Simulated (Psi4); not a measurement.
# CH2BF2 (SMILES [CH2]B(F)F): RASSCF(5,6)/3-21G (density fitting for correlation, ex level 2, nat orbs yes)

Aim: the energy change on altering one bond length of CH2BF2 at RASSCF(5,6)/3-21G (density fitting for correlation, ex level 2, nat orbs yes), from 2 runs. 

Program for the calculation: Psi4 1.11.

## (1) The system as given

The species is CH2BF2 (6 atoms), meant as a doublet with charge 0. SMILES: `[CH2]B(F)F`. The coordinates come from a GFN2-xTB relaxation.

Bond lengths: C1–B2 1.514 Å, B2–F3 1.327 Å, B2–F4 1.326 Å, C1–H5 1.075 Å, C1–H6 1.075 Å. Angles: C1–B2–F3 122.9°, C1–B2–F4 123.0°, F3–B2–F4 114.1°, B2–C1–H5 122.3°, B2–C1–H6 122.3°, H5–C1–H6 115.4°.

## (2) A single-point energy at RASSCF(5,6)/3-21G (density fitting for correlation, ex level 2, nat orbs yes)

Contents of calc.dat:

```
memory 1600 MB

molecule system {
  0 2
  C
  B 1 1.513526
  F 2 1.326604 1 122.93951
  F 2 1.326394 3 114.09562 1 -179.98134
  H 1 1.075389 2 122.32914 4 -0.09533
  H 1 1.07534 5 115.40045 2 179.93569
  symmetry c1
  no_reorient
  no_com
}

set basis 3-21G
set reference rohf
set scf_type pk
set restricted_docc [13]
set mcscf_type df
set mcscf_algorithm ts
set mcscf_maxiter 40
set ras1 [1]
set ras2 [3]
set ras3 [2]
set ex_level 2
set nat_orbs true
set mcscf_r_convergence 0.0001
set mcscf_e_convergence 1e-07

energy('rasscf')
```

Run with:

```bash
$ psi4 -n 1 calc.dat calc.out
```

calc.out:

```text
[...]
  Running in c1 symmetry.
[...]
  Nuclear repulsion =  103.188046760006600
[...]
  Multiplicity = 2
[...]
  Nalpha       = 16
  Nbeta        = 15
[...]
    Number of basis functions: 40
[...]
   @ROHF iter   1:  -261.23482915679489   -1.09905e+00   6.12147e-03 DIIS
[...]
   @ROHF iter  10:  -261.28564450343174   -4.32010e-12   7.58814e-09 DIIS
[...]
    Orbital Energies [Eh]
    ---------------------
    Doubly Occupied:
       1A    -26.177538     2A    -26.177452     3A    -11.191570
       4A     -7.687841     5A     -1.628099     6A     -1.588207
       7A     -0.951893     8A     -0.785515     9A     -0.729316
      10A     -0.705995    11A     -0.692296    12A     -0.627719
      13A     -0.623790    14A     -0.590334    15A     -0.556100
    Singly Occupied:
      16A     -0.170532
[...]
Warning: iopen=0,opentype!=closed. Making iopen=1
[...]
      Warning! Maxstep = 0.89, scaling to 0.50
   @DF-MCSCF  4:   -261.323874276050   -5.1416e-03  1.38e-03  1.45e-06    7    1  TS, DIIS
[...]
   @DF-MCSCF Final Energy: -261.327951152522758
   ==> Energetics <==
    SCF energy =         -261.285644503431740
    Total MCSCF energy = -261.327951152522758
[...]
 Multipole Moments:
 ------------------------------------------------------------------------------------
     Multipole            Electronic (a.u.)      Nuclear  (a.u.)        Total (a.u.)
 ------------------------------------------------------------------------------------
 L = 1.  Multiply by 2.5417464519 to convert [e a0] to [Debye]
 Dipole X            :          0.0006703           -0.0012955           -0.0006252
 Dipole Y            :          0.0005948           -0.0001995            0.0003953
 Dipole Z            :          4.2640662           -5.1991913           -0.9351251
 Magnitude           :                                                    0.9351254
[...]
```

Run time: 1.5 s. Hardware: 1 thread of AMD EPYC 9R45 (Zen 5), shared host; peak memory 0.17 GiB.

## (3) The distorted shape, same level

Contents of ch2bf2.sdf:

```

     RDKit          3D

  6  5  0  0  0  0  0  0  0  0999 V2000
   -0.5086    0.7035   -0.1716 C   0  0  0  0  0  3  0  0  0  0  0  0
    0.3000   -0.4852    0.3016 B   0  0  0  0  0  0  0  0  0  0  0  0
    0.2894   -0.9107    1.5580 F   0  0  0  0  0  0  0  0  0  0  0  0
    1.1592   -1.2640   -0.5839 F   0  0  0  0  0  0  0  0  0  0  0  0
   -0.4917    1.0408   -1.1926 H   0  0  0  0  0  0  0  0  0  0  0  0
   -1.1388    1.2695    0.4909 H   0  0  0  0  0  0  0  0  0  0  0  0
  2  1  1  0
  3  2  1  0
  4  2  1  0
  5  1  1  0
  6  1  1  0
M  RAD  1   1   2
M  END
$$$$
```

Contents of run_ase.py:

```python
import numpy as np
from ase.calculators.psi4 import Psi4
from ase.io import read

a = read('ch2bf2.sdf')
calc = Psi4(atoms=a, method='rasscf', basis='3-21G', memory='1600MB', num_threads=1, charge=0, multiplicity=2, label='calc', reference='rohf')
calc.psi4.set_options({'scf_type': 'pk', 'restricted_docc': [13], 'mcscf_type': 'df', 'mcscf_algorithm': 'ts', 'mcscf_maxiter': 40, 'ras1': [1], 'ras2': [3], 'ras3': [2], 'ex_level': 2, 'nat_orbs': True, 'mcscf_r_convergence': 0.0001, 'mcscf_e_convergence': 1e-07})
a.calc = calc

print(f'energy: {a.get_potential_energy():.6f} eV')
```

Run with:

```bash
$ python run_ase.py
```

calc.dat:

```text
[...]
  Running in c1 symmetry.
[...]
  Nuclear repulsion =  100.031712823474308
[...]
  Multiplicity = 2
[...]
  Nalpha       = 16
  Nbeta        = 15
[...]
    Number of basis functions: 40
[...]
   @ROHF iter   1:  -261.21903667901825   -1.24549e+00   6.41786e-03 DIIS
[...]
   @ROHF iter  11:  -261.27661887545230   -3.29692e-12   4.94506e-09 DIIS
[...]
    Orbital Energies [Eh]
    ---------------------
    Doubly Occupied:
       1A    -26.191034     2A    -26.145453     3A    -11.200976
       4A     -7.702355     5A     -1.622030     6A     -1.542133
       7A     -0.958514     8A     -0.775094     9A     -0.711779
      10A     -0.684008    11A     -0.681298    12A     -0.609662
      13A     -0.605441    14A     -0.591774    15A     -0.559731
    Singly Occupied:
      16A     -0.179349
[...]
Warning: iopen=0,opentype!=closed. Making iopen=1
[...]
      Warning! Maxstep = 0.71, scaling to 0.50
   @DF-MCSCF  2:   -261.285654135340   -7.0551e-03  1.18e-03  1.36e-07    7    1  TS
[...]
   @DF-MCSCF Final Energy: -261.317477238043921
   ==> Energetics <==
    SCF energy =         -261.276618875452300
    Total MCSCF energy = -261.317477238043921
[...]
 Multipole Moments:
 ------------------------------------------------------------------------------------
     Multipole            Electronic (a.u.)      Nuclear  (a.u.)        Total (a.u.)
 ------------------------------------------------------------------------------------
 L = 1.  Multiply by 2.5417464519 to convert [e a0] to [Debye]
 Dipole X            :          2.1645676           -2.8276626           -0.6630950
 Dipole Y            :         -3.2286234            4.1303095            0.9016860
 Dipole Z            :          1.3966281           -1.5723822           -0.1757540
 Magnitude           :                                                    1.1329705
[...]
```

On the terminal:

```text
energy: -7110.810748 eV
```

Wall time 1.8 s (1 thread of AMD EPYC 9R45 (Zen 5), shared host); peak memory 0.21 GiB.

## (4) Results

At RASSCF(5,6)/3-21G (density fitting for correlation, ex level 2, nat orbs yes):

| quantity | value |
| --- | --- |
| first shape: total energy | -261.32795 Eh |
| first shape: dipole moment (correlated density) | 2.38 D |
| distorted shape: total energy | -261.31748 Eh |
| distorted shape: dipole moment (correlated density) | 2.88 D |
| energy change with the B2–F4 bond stretched from 1.326 to 1.459 Å | 0.285 eV |

What this shows: With the B2–F4 bond stretched from 1.326 to 1.459 Å the energy rises by 0.29 eV (6.6 kcal/mol). The first shape isn't relaxed at this level, so the change isn't measured from a minimum.
